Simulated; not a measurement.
**Iron, dhcp under RPBE: structure, energy and stiffness**

Aim: take iron in the dhcp structure, relax it, solve it on a dense k-mesh, then scale the cell to 7 volumes from 88 to 112 % of the relaxed one and try a fit of the equation of state. The start is ferromagnetic. The k-meshes are 14×14×4 for the relaxation; 19×19×5 for the dense run; 16×16×4 for the volumes.

Method: DFT RPBE, plane waves (420 eV) with PAW, scalar-relativistic; PBE-made PAW files.

## Step 1: The system as given

The structure is hexagonal, space group P6_3/mmc (No. 194). Conventional cell: a = 2.554 Å, b = 2.554 Å, c = 8.341 Å, α = 90.00°, β = 90.00°, γ = 120.00°. Fe (site symmetry -3m) has 12 Fe at 2.55 Å as nearest neighbours. Around Fe (site symmetry -6m2) lie 12 Fe at 2.55 Å.

Structure file:

```cif
data_structure
_symmetry_space_group_name_H-M 'P 1'
_symmetry_Int_Tables_number 1
_cell_length_a 2.5538
_cell_length_b 2.5538
_cell_length_c 8.3406
_cell_angle_alpha 90.000
_cell_angle_beta 90.000
_cell_angle_gamma 120.000
_cell_volume 47.11
loop_
_atom_site_label
_atom_site_type_symbol
_atom_site_fract_x
_atom_site_fract_y
_atom_site_fract_z
_atom_site_occupancy
Fe1 Fe 0.00000 0.00000 0.00000 1
Fe2 Fe 0.00000 0.00000 0.50000 1
Fe3 Fe 0.33333 0.66667 0.25000 1
Fe4 Fe 0.66667 0.33333 0.75000 1
```

The atoms start with moments of +2.5 ×4 μB.

## Step 2: Relaxation of the cell

File input.yaml:

```yaml
crystal:
  lattice:
    - [2.5537576109, 0.0, 0.0]
    - [-1.2768788055, 2.2116189662, 0.0]
    - [0.0, 0.0, 8.3405723573]
  atoms:
    - { symbol: Fe, position: [0.0, 0.0, 0.0], spin: 2.5 }
    - { symbol: Fe, position: [0.0, 0.0, 0.5], spin: 2.5 }
    - { symbol: Fe, position: [0.3333333333, 0.6666666667, 0.25], spin: 2.5 }
    - { symbol: Fe, position: [0.6666666667, 0.3333333333, 0.75], spin: 2.5 }
hamiltonian:
  xc: rpbe
  pseudopotentials:
    kind: paw
    paw:
      Fe: "pseudopotentials/Fe.paw"
basis:
  ecutwfc: 420
  fft_grid_basis: typed
kpoints:
  mp_grid: { grid: [14, 14, 4], shift: [0, 0, 0] }
magnetization:
  spin_polarized: true
scf:
  occupations: { method: fermi_dirac, width: 0.05 }
relax:
  max_steps: 60
  f_tol: 0.01
  cell: {}
```

Started as:

```
$ dft run input.yaml --threads 2 --pin off --max-ram 5120MiB --backend cpu --events-out ev --progress --plain --runs-dir out
```

Output, shortened:

```text
Warning: RAYON_NUM_THREADS=2 ignored (pool sized by the plan → 2); use --threads N
[...]
Pseudopotentials: kind: paw
Pseudopotential: Fe, paw, valence charge 16, recommended cutoff 420 eV (normal), <dir>
Functional definition: RPBE
[...]
Crystal: 4 atoms, lattice volume = 47.107 Å³
Basis set: ecut = 420 eV, 945 PW (Γ), exchange–correlation on 36×36×120 points (8 copies of the dense FFT grid, shifted against one another)
Bands: 45, of which v1, the nominal top of the filled ones, is band 32 counted from 1 (31 counted from 0)
Symmetry: 24 space group operations
Space group: P63/mmc (ITA 194), of the structure as read, at distance tolerance 3.6e-5 Å
Magnetic group: BNS 194.263 (UNI 1493), of the structure as read, at distance tolerance 3.6e-5 Å
k-points: 72 of 784
[...]
Starting moments: Σ|m| = 10 μB on 4 of 4 sites
[...]
SCF iter   1: F=—  HF=-17939.910348 eV  |F-HF|=—  |Δ(HF+E_count)|=         —  Δρ=7.36e-2 (↑4.39e-2 ↓7.36e-2)  dr2=4.18e0  dr2_m=1.81e-1  M=9.191 μB ∫|m|=9.336 μB  β_m=0.30  ethr=3.10e-3  ⟨swp⟩=5.6  Hψ=21291  notcnv=0  defer=50
[...]
spin=Collinear: Kerker preconditioning applied to the charge; magnetization (m = ρ↑ − ρ↓) channel mixes plain (no charge-response kernel on spin).
[...]
relax step   1: F+E_penalty+E_count = -17940.41106445 eV  Δ(F+E_penalty+E_count) = +0.000e0 eV  max|allowed force component| = 3.585e-17 eV/Å  Δτ_max = 0.0000 Å  P = +8.996 GPa  Ω = 47.107 Å³  (13 SCF iters, dr2 threshold 1.00e-7 eV, accepted)
[...]
Spin contamination: 0.1936 ħ² per cell (⟨S²⟩ above its minimum at these occupations)
Per-site moments (μB) at R_I (Å): [(2.653235507691629, 1.055192030762928), (2.6532355076916287, 1.055192030762928), (2.6592707739418504, 1.055192030762928), (2.659270773941848, 1.055192030762928)]
Free energy (F): -17940.504666 eV
[...]
E sigma→0 (E₀):  -17940.483547 eV
Entropy (-TS):   -0.042240 eV (-10.560 meV/atom)
Fermi energy:    17.019879 eV
[...]
--- Forces (eV/Å), atoms counted from 1 ---
  atom   1  Fe     0.00000000     0.00000000    -0.00000000
  atom   2  Fe     0.00000000     0.00000000    -0.00000000
  atom   3  Fe    -0.00000000     0.00000000     0.00000000
  atom   4  Fe     0.00000000    -0.00000000     0.00000000
[...]
--- Stress (GPa, compression-positive) ---
        0.005580      -0.000000      -0.000000
       -0.000000       0.005580       0.000000
       -0.000000       0.000000       0.023027
  P = ⅓ Tr σ = 0.0114 GPa (0.114 kbar)
--- Relaxed structure (8 steps of the walk, 8 accepted, 2 SCFs on fresh bases) ---
  F+E_penalty+E_count = -17940.50466642 eV   max|allowed force component| = 4.395e-17 eV/Å   (the final SCF, on the basis selected at the relaxed cell)
  cell:  # Å, volume = 49.6831 Å³
    - [2.558041286698008, 2.89159815406431e-11, 0.0]
    - [-1.2790206433740456, 2.2153287381954487, 0.0]
    - [0.0, 0.0, 8.767239762451426]
  atoms:
    - { symbol: Fe, position: [7.096382589925217e-36, 7.075441582643512e-35, 6.157626797083729e-35] }
    - { symbol: Fe, position: [-8.581938722389189e-35, -1.9049265799337749e-34, 0.5] }
    - { symbol: Fe, position: [0.33333333333333337, 0.6666666666666669, 0.25] }
    - { symbol: Fe, position: [0.6666666666666669, 0.3333333333333334, 0.7500000000000001] }
```

It took 54 s on 2 threads of Intel Xeon Platinum 8559C (Emerald Rapids), shared host; peak memory 0.54 GiB.

The walk, from the log:

| step | energy change (meV/atom) | largest force (eV/Å) | pressure (GPa) | volume (Å³/atom) |
| --- | --- | --- | --- | --- |
| 1 | 0.00 | 0.0000 | 9.00 | 11.777 |
| 2 | -15.77 | 0.0000 | 3.71 | 12.151 |
| 3 | -21.30 | 0.0000 | 0.22 | 12.449 |
| 4 | -22.38 | 0.0000 | -0.82 | 12.500 |
| 5 | -22.66 | 0.0000 | 0.16 | 12.396 |
| 6 | -22.70 | 0.0000 | -0.03 | 12.421 |
| 7 | -22.72 | 0.0000 | 0.00 | 12.414 |
| 8 | -23.39 | 0.0000 | 0.09 | 12.414 |
| 9 | -23.40 | 0.0000 | 0.01 | 12.421 |
| 10 | -23.40 | 0.0000 | 0.01 | 12.421 |

Steps that repeat a cell are solved on a basis chosen anew, so their changes of energy are no gain of the relaxation.

Changes in the cell that was computed:

|  | before | after | change |
| --- | --- | --- | --- |
| a (Å) | 2.554 | 2.558 | +0.2 % |
| b (Å) | 2.554 | 2.558 | +0.2 % |
| c (Å) | 8.341 | 8.767 | +5.1 % |
| volume (Å³/atom) | 11.777 | 12.421 | +5.5 % |
| shortest distance (Å) | 2.554 | 2.558 | +0.2 % |
| space group (spins left aside) | P6_3/mmc | P6_3/mmc | same |

## Step 3: The energy on a finer k-mesh

File input.yaml:

```yaml
crystal:
  lattice:
    - [2.5580412867, 0.0, 0.0]
    - [-1.2790206434, 2.2153287382, 0.0]
    - [0.0, 0.0, 8.7672397625]
  atoms:
    - { symbol: Fe, position: [0.0, 0.0, 0.0], spin: 2.653 }
    - { symbol: Fe, position: [1.0, 1.0, 0.5], spin: 2.653 }
    - { symbol: Fe, position: [0.3333333333, 0.6666666667, 0.25], spin: 2.659 }
    - { symbol: Fe, position: [0.6666666667, 0.3333333333, 0.75], spin: 2.659 }
hamiltonian:
  xc: rpbe
  pseudopotentials:
    kind: paw
    paw:
      Fe: "pseudopotentials/Fe.paw"
basis:
  ecutwfc: 420
  fft_grid_basis: typed
kpoints:
  mp_grid: { grid: [19, 19, 5], shift: [0, 0, 0] }
magnetization:
  spin_polarized: true
scf:
  occupations: { method: fermi_dirac, width: 0.05 }
output:
  write_density: true
  write_potential: true
  elf: true
  volumetric_format: npy
```

Started as:

```
$ dft run input.yaml --threads 2 --pin off --max-ram 5120MiB --backend cpu --events-out ev --progress --plain --runs-dir out
```

Output:

```text
Warning: RAYON_NUM_THREADS=2 ignored (pool sized by the plan → 2); use --threads N
Engine: dft, x86_64-unknown-linux-gnu
[... 3 set-up lines as earlier in the session ...]
  parameter kappa = 0.804
  parameter beta = 0.06672455060314922
  exchange = rpbe_x(kappa = kappa, mu = beta*pi^2/3)
  correlation = pbe_c(beta = beta)
Crystal: 4 atoms, lattice volume = 49.683 Å³
Basis set: ecut = 420 eV, 1007 PW (Γ)
Bands: 45, of which v1, the nominal top of the filled ones, is band 32 counted from 1 (31 counted from 0)
[... 1 set-up line as earlier in the session ...]
Space group: P63/mmc (ITA 194), of the structure as read, at distance tolerance 3.7e-5 Å
Magnetic group: BNS 194.263 (UNI 1493), of the structure as read, at distance tolerance 3.7e-5 Å
k-points: 120 of 1805
Non-local potential: Fe, projectors of the file, l = 0: 3, l = 1: 2, l = 2: 3, l = 3: 1
PAW form: soft (Blöchl's): semilocal exchange-correlation on the pseudo side does not see the compensation charge
PAW frozen core: Fe, regenerated for the run's functional, and the local potential with it (the file was generated under x = pbe(κ = 0.804, μ = 0.2195149727645171), c = pbe(β = 0.06672455060314922))
PAW one-centre angular grid: Fe, 590 points (default); XC on 64 Gauss nodes
Initial density: superposition of atomic densities (chi_scale 0.1, normalization cell)
Starting moments: Σ|m| = 10.624 μB on 4 of 4 sites
Initial wavefunctions: pseudopotential atomic-orbital guess
Functional: x = rpbe, c = pbe(β = 0.06672455060314922)
SCF iter   1: F=—  HF=-17939.806808 eV  |F-HF|=—  |Δ(HF+E_count)|=         —  Δρ=7.53e-2 (↑2.38e-2 ↓7.53e-2)  dr2=3.13e0  dr2_m=3.75e-1  M=10.206 μB ∫|m|=10.348 μB  β_m=0.30  ethr=3.10e-3  ⟨swp⟩=5.9  Hψ=35478  notcnv=0  defer=40
Mixer restart at iter 1: flushing history
preconditioner: auto → Kerker (q_TF=auto, 2.846 Å⁻¹)  [metal: Δε(μ)=0.001 eV  Ē_g=7.548 eV  σ=0.050 eV  W_gap=0.01  n_scr=12 (ndim 8)  ℏωp=29.8 eV  f_vac=0.000  D(μ)=6.71/eV (n_scr^D=84)]
spin=Collinear: Kerker preconditioning applied to the charge; magnetization (m = ρ↑ − ρ↓) channel mixes plain (no charge-response kernel on spin).
SCF iter   2: F=—  HF=-17938.957210 eV  |F-HF|=—  |Δ(HF+E_count)|=   8.50e-1  Δρ=5.30e-2 (↑2.73e-2 ↓5.30e-2)  dr2=3.26e-1  dr2_m=7.12e-1  M=10.746 μB ∫|m|=10.943 μB  β_m=0.45  ethr=3.10e-3  ⟨swp⟩=2.3  Hψ=16580  notcnv=0  defer=804
SCF iter   3: F=—  HF=-17939.704716 eV  |F-HF|=—  |Δ(HF+E_count)|=   7.48e-1  Δρ=2.61e-2 (↑2.61e-2 ↓2.33e-2)  dr2=2.24e-2  dr2_m=2.63e-1  M=10.756 μB ∫|m|=11.045 μB  β_m=0.73  ethr=5.09e-4  ⟨swp⟩=2.2  Hψ=15112  notcnv=0  defer=806
SCF iter   4: F=—  HF=-17940.349629 eV  |F-HF|=—  |Δ(HF+E_count)|=   6.45e-1  Δρ=2.15e-2 (↑2.15e-2 ↓7.17e-3)  dr2=8.21e-2  dr2_m=8.51e-2  M=10.651 μB ∫|m|=11.033 μB  β_m=0.86  ethr=3.51e-5  ⟨swp⟩=2.5  Hψ=19589  notcnv=0  defer=808
SCF iter   5: F=—  HF=-17940.503861 eV  |F-HF|=—  |Δ(HF+E_count)|=   1.54e-1  Δρ=9.48e-3 (↑9.48e-3 ↓4.34e-3)  dr2=2.57e-2  dr2_m=1.64e-2  M=10.522 μB ∫|m|=10.962 μB  β_m=0.69  ethr=3.51e-5  ⟨swp⟩=2.5  Hψ=21694  notcnv=0  defer=807
SCF iter   6: F=—  HF=-17940.508832 eV  |F-HF|=—  |Δ(HF+E_count)|=   4.97e-3  Δρ=3.48e-3 (↑3.48e-3 ↓2.89e-3)  dr2=9.17e-4  dr2_m=4.39e-3  M=10.479 μB ∫|m|=10.937 μB  β_m=0.85  ethr=3.51e-5  ⟨swp⟩=2.4  Hψ=19533  notcnv=0  defer=807
SCF iter   7: F=—  HF=-17940.508335 eV  |F-HF|=—  |Δ(HF+E_count)|=   4.97e-4  Δρ=4.72e-4 (↑1.21e-4 ↓4.72e-4)  dr2=1.01e-4  dr2_m=2.52e-5  M=10.480 μB ∫|m|=10.949 μB  β_m=0.78  ethr=1.43e-6  ⟨swp⟩=2.6  Hψ=18226  notcnv=0  defer=807
SCF iter   8: F=—  HF=-17940.508554 eV  |F-HF|=—  |Δ(HF+E_count)|=   2.19e-4  Δρ=1.16e-4 (↑9.90e-5 ↓1.16e-4)  dr2=1.12e-5  dr2_m=3.18e-7  M=10.482 μB ∫|m|=10.949 μB  β_m=0.89  ethr=1.57e-7  ⟨swp⟩=2.2  Hψ=16214  notcnv=0  defer=807
SCF iter   9: F=—  HF=-17940.508560 eV  |F-HF|=—  |Δ(HF+E_count)|=   6.31e-6  Δρ=6.76e-5 (↑6.76e-5 ↓4.94e-5)  dr2=2.51e-6  dr2_m=8.95e-7  M=10.483 μB ∫|m|=10.950 μB  β_m=0.94  ethr=1.75e-8  ⟨swp⟩=1.7  Hψ=14759  notcnv=0  defer=807
SCF iter  10: F=—  HF=-17940.508561 eV  |F-HF|=—  |Δ(HF+E_count)|=   6.40e-7  Δρ=2.06e-5 (↑2.06e-5 ↓1.02e-5)  dr2=4.57e-7  dr2_m=2.80e-8  M=10.483 μB ∫|m|=10.950 μB  β_m=0.95  ethr=3.92e-9  ⟨swp⟩=2.3  Hψ=14548  notcnv=0  defer=807
SCF iter  11: F=—  HF=-17940.508561 eV  |F-HF|=—  |Δ(HF+E_count)|=   6.85e-8  Δρ=1.62e-5 (↑4.55e-6 ↓1.62e-5)  dr2=2.03e-7  dr2_m=1.80e-8  M=10.483 μB ∫|m|=10.950 μB  β_m=0.98  ethr=7.14e-10  ⟨swp⟩=2.1  Hψ=14458  notcnv=0  defer=807
SCF iter  12: F=—  HF=-17940.508561 eV  |F-HF|=—  |Δ(HF+E_count)|=   2.65e-8  Δρ=9.89e-6 (↑2.73e-6 ↓9.89e-6)  dr2=9.21e-8  dr2_m=6.43e-9  M=10.483 μB ∫|m|=10.950 μB  β_m=0.99  ethr=3.17e-10  ⟨swp⟩=1.1  Hψ=10856  notcnv=0  defer=807
SCF iter  13: F=-17940.508561 eV  HF=-17940.508561 eV  |F-HF|=2.82e-9  |Δ(HF+E_count)|=   1.49e-9  Δρ=1.96e-6 (↑9.02e-7 ↓1.96e-6)  dr2=3.61e-9  dr2_m=1.77e-10  M=10.483 μB ∫|m|=10.950 μB  ethr=1.44e-10  ⟨swp⟩=6.0  Hψ=34762  notcnv=0
SCF 1 converged in 13 iterations: F = -17940.508561 eV  dr2 = 3.61e-9
SCF converged after 13 iterations
Magnetization: 10.4830 μB (37.2415 up, 26.7585 down)
Absolute magnetization: 10.9504 μB (∫|ρ↑−ρ↓|, with the PAW one-centre terms)
Spin contamination: 0.1939 ħ² per cell (⟨S²⟩ above its minimum at these occupations)
Per-site moments (μB) at R_I (Å): [(2.664412012155037, 1.0551920307609797), (2.6644120121550365, 1.0551920307609797), (2.668185863297668, 1.0551920307609797), (2.668185863297668, 1.0551920307609797)]
Free energy (F): -17940.508561 eV
Harris-Foulkes:  -17940.508561 eV  (|F-HF|=2.82e-9)
Internal energy: -17940.466790 eV  (E = F + TS)
E sigma→0 (E₀):  -17940.487676 eV
Entropy (-TS):   -0.041771 eV (-10.443 meV/atom)
Fermi energy:    17.024670 eV
--- Per-component energies (eV) ---
  E_band       = -949.355230
  E_kinetic    = 1390.889159
  E_local      = -8708.372165  (includes V_loc(G=0)·N_el)
  E_nonlocal   = 882.157934
  E_hartree    = 3645.340169
  E_xc         = -467.950835
  E_vxc        = -601.299408  (∫ρ·V_xc dr)
  E_paw        = -5490.713175  (= ΣΔE_a)
  E_vpaw       = -1203.409033  (= ΣTr[D̂ρ^β])
  E_aug_tail   = 0.003460  (compensation charges beyond the density's cutoff)
  E_ewald      = -9191.628862
  E_core_change = -0.192476  (= ΣΔE_core)
  E_smearing   = -0.041771  (= −TS)
  E_closure    = -0.000000  (closes the sum)
  Σ components = -17940.508561   (vs F -17940.508561, Δ=0.00e0)
--- Band table (eV; the first three rows and the last of 240) ---
  k-point 0 ↑: bands = ["-71.4721", "-71.4542", "-71.4501", "-71.4322", "-37.5436", "-37.4363", "-37.3910", "-37.2992", "-37.2992", "-37.2925", "-37.2925", "-37.2820", "-37.2626", "-37.2626", "-37.2559", "-37.2559", "8.6725", "10.5762", "10.6019", "12.1677", "14.1389", "14.1997", "14.3885", "14.4898", "14.4898", "14.5352", "14.5352", "14.7148", "14.7148", "14.7626", "14.7626", "15.3467", "15.3467", "15.6808", "15.6808", "15.8352", "15.8352", "16.1950", "16.1950", "16.2877", "22.0467", "29.3400", "29.3583", "37.4085", "37.5145"]
  k-point 1 ↑: bands = ["-71.4711", "-71.4586", "-71.4457", "-71.4332", "-37.5375", "-37.4594", "-37.3678", "-37.2986", "-37.2986", "-37.2932", "-37.2932", "-37.2883", "-37.2619", "-37.2619", "-37.2565", "-37.2565", "8.7582", "9.9623", "11.2149", "12.1341", "14.1696", "14.3064", "14.3685", "14.5017", "14.5017", "14.5441", "14.5441", "14.6993", "14.6993", "14.7448", "14.7448", "15.3751", "15.3751", "15.6254", "15.6254", "15.8988", "15.8988", "15.9699", "16.1709", "16.1709", "22.5479", "27.3293", "31.4530", "37.1480", "37.4574"]
  k-point 2 ↑: bands = ["-71.4683", "-71.4640", "-71.4403", "-71.4360", "-37.5197", "-37.4924", "-37.3344", "-37.3065", "-37.2971", "-37.2971", "-37.2951", "-37.2951", "-37.2600", "-37.2600", "-37.2580", "-37.2580", "9.0118", "9.4213", "11.7138", "12.0065", "14.2388", "14.3136", "14.5313", "14.5313", "14.5534", "14.5534", "14.6716", "14.6810", "14.6810", "14.7049", "14.7049", "15.2952", "15.4460", "15.4460", "15.5350", "15.5350", "16.0053", "16.0053", "16.1032", "16.1032", "23.7973", "25.4502", "33.5846", "35.6275", "37.5950"]
  k-point 119 ↓: bands = ["-68.2896", "-68.2895", "-68.2826", "-68.2825", "-34.4615", "-34.4597", "-34.4400", "-34.4286", "-34.4172", "-34.4158", "-34.3860", "-34.3833", "-34.2807", "-34.2766", "-34.2664", "-34.2585", "15.0598", "15.1051", "15.1873", "15.2060", "15.3055", "15.3087", "15.4355", "15.4371", "16.2574", "16.3263", "16.3504", "16.5282", "17.7122", "17.7586", "18.2985", "18.3444", "18.8654", "18.9768", "19.1260", "19.1364", "22.6253", "22.7984", "23.7999", "23.8180", "24.2311", "24.5265", "26.2025", "26.4126", "27.8468"]
```

Wall time 14 s (2 threads of Intel Xeon Platinum 8559C (Emerald Rapids), shared host); peak memory 0.72 GiB.

Density in a lattice plane of the grid's cell (edges 2.56 and 8.77 Å, at 0.000 of the third edge), which holds Fe. It is the smooth density of the valence electrons, not physical close to the nuclei.

Values in e/Å³, 12 rows by 6 columns:
```
 2.18  0.94  0.30  0.23  0.30  0.94
 0.26  0.26  0.30  0.34  0.30  0.26
 0.28  0.34  0.78  1.54  0.78  0.34
 0.26  0.26  0.30  0.34  0.30  0.26
 2.18  0.94  0.30  0.23  0.30  0.94
35.69 11.68  0.92  0.32  0.92 11.68
 2.18  0.94  0.30  0.23  0.30  0.94
 0.26  0.26  0.30  0.34  0.30  0.26
 0.28  0.34  0.78  1.54  0.78  0.34
 0.26  0.26  0.30  0.34  0.30  0.26
 2.18  0.94  0.30  0.23  0.30  0.94
35.69 11.68  0.92  0.32  0.92 11.68
```
Columns run along the first of these edges and rows up along the second, over one cell in 6 and 12 even steps from the bottom left corner. Atoms in the plane (fractional): Fe at (0.00, 0.00), Fe at (1.00, 0.50).

Spin density (up less down) in a lattice plane of the grid's cell (edges 2.56 and 8.77 Å, at 0.000 of the third edge), which holds Fe.

Ten even steps from ' ' (-0.03 e/Å³) to '@' (7.07 e/Å³):
```
::..          ..
                
                
                
                
                
                
                
::..          ..
@@==          ==
::..          ..
                
                
                
                
                
                
                
::..          ..
@@==          ==
```
Columns run along the first of these edges and rows up along the second, over one cell in 8 and 20 even steps from the bottom left corner. Atoms in the plane (fractional): Fe at (0.00, 0.00), Fe at (1.00, 0.50).

## Step 4: Volume × 0.88

File input.yaml:

```yaml
crystal:
  lattice:
    - [2.4513299633, 0.0, 0.0]
    - [-1.2256649817, 2.1229140212, 0.0]
    - [0.0, 0.0, 8.4015053379]
  atoms:
    - { symbol: Fe, position: [0.0, 0.0, 0.0], spin: 2.664 }
    - { symbol: Fe, position: [1.0, 1.0, 0.5], spin: 2.664 }
    - { symbol: Fe, position: [0.3333333333, 0.6666666667, 0.25], spin: 2.668 }
    - { symbol: Fe, position: [0.6666666667, 0.3333333333, 0.75], spin: 2.668 }
hamiltonian:
  xc: rpbe
  pseudopotentials:
    kind: paw
    paw:
      Fe: "pseudopotentials/Fe.paw"
basis:
  ecutwfc: 420
  fft_grid_basis: typed
kpoints:
  mp_grid: { grid: [16, 16, 4], shift: [0, 0, 0] }
magnetization:
  spin_polarized: true
scf:
  occupations: { method: fermi_dirac, width: 0.05 }
  lower_state_search: "off"
output:
  stress: true
  write_density: true
  write_potential: true
  elf: true
  volumetric_format: npy
```

Started as:

```
$ dft run input.yaml --threads 2 --pin off --max-ram 5120MiB --backend cpu --events-out ev --progress --plain --runs-dir out
```

Output, shortened:

```text
Warning: RAYON_NUM_THREADS=2 ignored (pool sized by the plan → 2); use --threads N
[...]
[... 3 set-up lines as earlier in the session ...]
[...]
Crystal: 4 atoms, lattice volume = 43.721 Å³
Basis set: ecut = 420 eV, 839 PW (Γ)
Bands: 45, of which v1, the nominal top of the filled ones, is band 32 counted from 1 (31 counted from 0)
[... 1 set-up line as earlier in the session ...]
Space group: P63/mmc (ITA 194), of the structure as read, at distance tolerance 3.5e-5 Å
Magnetic group: BNS 194.263 (UNI 1493), of the structure as read, at distance tolerance 3.5e-5 Å
k-points: 90 of 1024
[...]
Starting moments: Σ|m| = 10.664 μB on 4 of 4 sites
[...]
SCF iter   1: F=—  HF=-17939.631600 eV  |F-HF|=—  |Δ(HF+E_count)|=         —  Δρ=5.88e-2 (↑5.88e-2 ↓3.28e-2)  dr2=1.22e0  dr2_m=4.49e-1  M=8.906 μB ∫|m|=8.944 μB  β_m=0.30  ethr=1.89e-3  ⟨swp⟩=1.2  Hψ=36289  notcnv=0
[...]
WARN: the starting moments were not kept: 2 of 4 ended reversed and 2 kept their direction, counting a site from 0.1 of the cell's largest site moment. The largest reversed, site 1 (counted from 0, in the order of the report's site_moments_mub), started with +2.664 μB and closes at -1.2e0 [...]
SCF converged after 64 iterations
Magnetization: 0.9519 μB (32.4759 up, 31.5241 down)
Absolute magnetization: 5.8640 μB (∫|ρ↑−ρ↓|, with the PAW one-centre terms)
Spin contamination: 1.8754 ħ² per cell (⟨S²⟩ above its minimum at these occupations)
Per-site moments (μB) at R_I (Å): [(-1.1836473969577117, 1.0111736098432036), (-1.1836473969577117, 1.0111736098432036), (1.6646307740125585, 1.0111736098432036), (1.6646307740125579, 1.0111736098432036)]
Free energy (F): -17940.319358 eV
[...]
E sigma→0 (E₀):  -17940.293059 eV
Entropy (-TS):   -0.052599 eV (-13.150 meV/atom)
Fermi energy:    19.666289 eV
[...]
--- Stress (GPa, compression-positive) ---
        5.011931       0.000000       0.000000
        0.000000       5.011931      -0.000000
        0.000000      -0.000000      -5.354292
  P = ⅓ Tr σ = 1.5565 GPa (15.565 kbar)
--- Band table (eV; the first three rows and the last of 180) ---
[...]
```

It took 87 s on 2 threads of Intel Xeon Platinum 8559C (Emerald Rapids), shared host; peak memory 1.3 GiB.

(Continued in part 2 of 2.)
